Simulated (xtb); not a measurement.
# GFN1-xTB run of C4H9N (pyrrolidine)

Aim: the electronic atomisation energy of C4H9N (pyrrolidine) at GFN1-xTB, from 4 runs. 

The calculation is run with xtb 6.7.1 later snapshot.

2 further runs of the same task are left out: 2 set aside as unsound or not needed.

## Step 1: The structure to begin with

The species is C4H9N (14 atoms), meant as a singlet with charge 0. As SMILES, `C1CCNC1`. Geometry: relaxed at GFN2-xTB. This is one conformer, not always the lowest.

Bond lengths: C1–C2 1.539 Å, C2–C3 1.545 Å, C3–N4 1.454 Å, C1–C5 1.545 Å, N4–C5 1.454 Å, C1–H6 1.090 Å, C1–H7 1.088 Å, C2–H8 1.090 Å, C2–H9 1.088 Å, C3–H10 1.094 Å, C3–H11 1.089 Å, N4–H12 1.017 Å, C5–H13 1.094 Å, C5–H14 1.089 Å. Some angles: C1–C2–C3 103.9°, C2–C1–C5 104.0°, C2–C3–N4 106.6°, C3–N4–C5 103.6°, C1–C5–N4 106.7°, C1–C2–H8 110.8°, C1–C2–H9 112.3°, C3–C2–H8 110.3°, C3–C2–H9 111.4°, C2–C1–H6 110.9°.

## Step 2: Energy and gradient at GFN1-xTB

mol.xyz reads:

```xyz
14

C     -0.90070     0.72396     0.23858
C      0.02365    -0.07120     1.17758
C      1.07703    -0.68646     0.22995
N      0.46472    -0.74983    -1.08728
C     -0.30452     0.48126    -1.16638
H     -1.92269     0.34698     0.28868
H     -0.92022     1.78460     0.48175
H     -0.52941    -0.85792     1.69129
H      0.48894     0.56146     1.93081
H      1.94460    -0.02402     0.15547
H      1.41790    -1.67029     0.54983
H     -0.16963    -1.54388    -1.12325
H      0.39195     1.28604    -1.41997
H     -1.06163     0.41931    -1.94706
```

Command:

```sh
$ xtb mol.xyz --json --grad --gfn 1 > mol.out
```

Output:

```text
* xtb version 6.7.1
[...]
          :  # basis functions                  38          :
[...]
          :  # electrons                        30          :
[...]
          :  Hamiltonian                  GFN1-xTB          :
[...]
          :  net charge                          0          :
          :  unpaired electrons                  0          :
[...]
   *** convergence criteria satisfied after 8 iterations ***
[...]
         ::                     SUMMARY                     ::
         :::::::::::::::::::::::::::::::::::::::::::::::::::::
         :: total energy             -16.517528239666 Eh    ::
         :: gradient norm              0.013943841766 Eh/a0 ::
         :: HOMO-LUMO gap              7.693573046830 eV    ::
         ::.................................................::
         :: SCC energy               -16.716922581901 Eh    ::
         :: -> electrostatic           0.016384240922 Eh    ::
         :: repulsion energy           0.204009748019 Eh    ::
         :: dispersion energy         -0.004615405784 Eh    ::
         :: halogen bond corr.         0.000000000000 Eh    ::
         :: add. restraining           0.000000000000 Eh    ::
         :: total charge              -0.000000000000 e     ::
         :::::::::::::::::::::::::::::::::::::::::::::::::::::
[...]
        15        2.0000           -0.3993424             -10.8667 (HOMO)
        16                         -0.1166088              -3.1731 (LUMO)
[...]
          | TOTAL ENERGY              -16.517528239666 Eh   |
          | GRADIENT NORM               0.013943841766 Eh/α |
          | HOMO-LUMO GAP               7.693573046830 eV   |
           -------------------------------------------------
[...]
```

Standard error:

```text
normal termination of xtb
```

Wall time 0.022 s (1 thread of Arm Neoverse V2, shared host).

## Step 3: The C atom: a single-point energy at GFN1-xTB

.CHRG reads:

```
0
```

.UHF reads:

```
2
```

mol.xyz reads:

```xyz
1

C      0.000000     0.000000     0.000000
```

Command:

```sh
$ xtb mol.xyz --sp --gfn1 > mol.out
```

Output:

```text
* xtb version 6.7.1
[...]
          :  # basis functions                   4          :
[...]
          :  # electrons                         4          :
[...]
          :  Hamiltonian                  GFN1-xTB          :
[...]
          :  net charge                          0          :
          :  unpaired electrons                  2          :
[...]
   *** convergence criteria satisfied after 3 iterations ***
[...]
         ::                     SUMMARY                     ::
         :::::::::::::::::::::::::::::::::::::::::::::::::::::
         :: total energy              -1.739321808014 Eh    ::
         :: gradient norm              0.000000000000 Eh/a0 ::
         :: HOMO-LUMO gap              0.000000000000 eV    ::
         ::.................................................::
         :: SCC energy                -1.739321808014 Eh    ::
         :: -> electrostatic           0.000000000000 Eh    ::
         :: repulsion energy           0.000000000000 Eh    ::
         :: dispersion energy          0.000000000000 Eh    ::
         :: halogen bond corr.         0.000000000000 Eh    ::
         :: add. restraining           0.000000000000 Eh    ::
         :: total charge               0.000000000000 e     ::
         :::::::::::::::::::::::::::::::::::::::::::::::::::::
[...]
         3        0.6667           -0.3694331             -10.0528 (HOMO)
         4        0.6667           -0.3694331             -10.0528 (LUMO)
[...]
          | TOTAL ENERGY               -1.739321808014 Eh   |
          | GRADIENT NORM               0.000000000000 Eh/α |
          | HOMO-LUMO GAP               0.000000000000 eV   |
           -------------------------------------------------
[...]
```

Standard error:

```text
normal termination of xtb
```

Wall time 0.013 s (1 thread of Arm Neoverse V2, shared host).

## Step 4: The H atom: a single-point energy at GFN1-xTB

in.coord reads:

```
$coord angs
     0.0000000     0.0000000     0.0000000  H
$end
```

Command:

```sh
$ xtb in.coord --scc --gfn1 -c 0 -u 1 --json > xtb.out
```

Output:

```text
* xtb version 6.7.1
[...]
          :  # basis functions                   2          :
[...]
          :  # electrons                         1          :
[...]
          :  Hamiltonian                  GFN1-xTB          :
[...]
          :  net charge                          0          :
          :  unpaired electrons                  1          :
[...]
   *** convergence criteria satisfied after 3 iterations ***
[...]
         ::                     SUMMARY                     ::
         :::::::::::::::::::::::::::::::::::::::::::::::::::::
         :: total energy              -0.401429474462 Eh    ::
         :: gradient norm              0.000000000000 Eh/a0 ::
         :: HOMO-LUMO gap              8.751550000000 eV    ::
         ::.................................................::
         :: SCC energy                -0.401429474462 Eh    ::
         :: -> electrostatic           0.000000000000 Eh    ::
         :: repulsion energy           0.000000000000 Eh    ::
         :: dispersion energy          0.000000000000 Eh    ::
         :: halogen bond corr.         0.000000000000 Eh    ::
         :: add. restraining           0.000000000000 Eh    ::
         :: total charge              -0.000000000000 e     ::
         :::::::::::::::::::::::::::::::::::::::::::::::::::::
[...]
         1        1.0000           -0.4014295             -10.9235 (HOMO)
         2                         -0.0798159              -2.1719 (LUMO)
[...]
          | TOTAL ENERGY               -0.401429474462 Eh   |
          | GRADIENT NORM               0.000000000000 Eh/α |
          | HOMO-LUMO GAP               8.751550000000 eV   |
           -------------------------------------------------
[...]
```

Standard error:

```text
normal termination of xtb
```

It took 0.014 s on 1 thread of Arm Neoverse V2, shared host.

## Step 5: The N atom: a single-point energy at GFN1-xTB

.CHRG is that of step 3.

.UHF reads:

```
3
```

coord reads:

```
$coord angs
     0.0000000     0.0000000     0.0000000  N
$end
```

Run the same way, it converges to -2.89526 Eh (log not shown).

## Step 6: What came out

Level: GFN1-xTB.

| quantity | value |
| --- | --- |
| molecule: total energy | -16.51753 Eh |
| molecule: dipole moment | 1.70 D |
| molecule: HOMO energy | -10.87 eV |
| molecule: LUMO energy | -3.17 eV |
| molecule: HOMO–LUMO gap | 7.69 eV |
| molecule: dispersion energy | -12.12 kJ/mol |
| molecule: largest force on an atom | 0.347 eV/Å |
| C atom: total energy | -1.73932 Eh |
| C atom: dipole moment | 0.00 D |
| C atom: HOMO energy (partly filled) | -10.05 eV |
| C atom: LUMO energy | -10.05 eV |
| H atom: total energy | -0.40143 Eh |
| H atom: dipole moment | 0.00 D |
| H atom: HOMO energy (partly filled) | -10.92 eV |
| N atom: total energy | -2.89526 Eh |
| N atom: dipole moment | 0.00 D |
| N atom: HOMO energy (partly filled) | -12.89 eV |
| electronic atomisation energy | 83.052 eV |

The method runs without spin polarisation, so open shells lack the exchange term that lowers high spin: such energies come out too high. The largest force (molecule) is 0.35 eV/Å: the shape isn't a stationary point for this species at this level. Taking the molecule apart into free atoms costs 83.05 eV (1915 kcal/mol), before zero-point energy and without spin-orbit coupling. Tight-binding and semi-empirical models aren't fitted to free atoms, so this value can be far from the true one. Mulliken charges (molecule) run from -0.41 on N4 to +0.19 on H12.
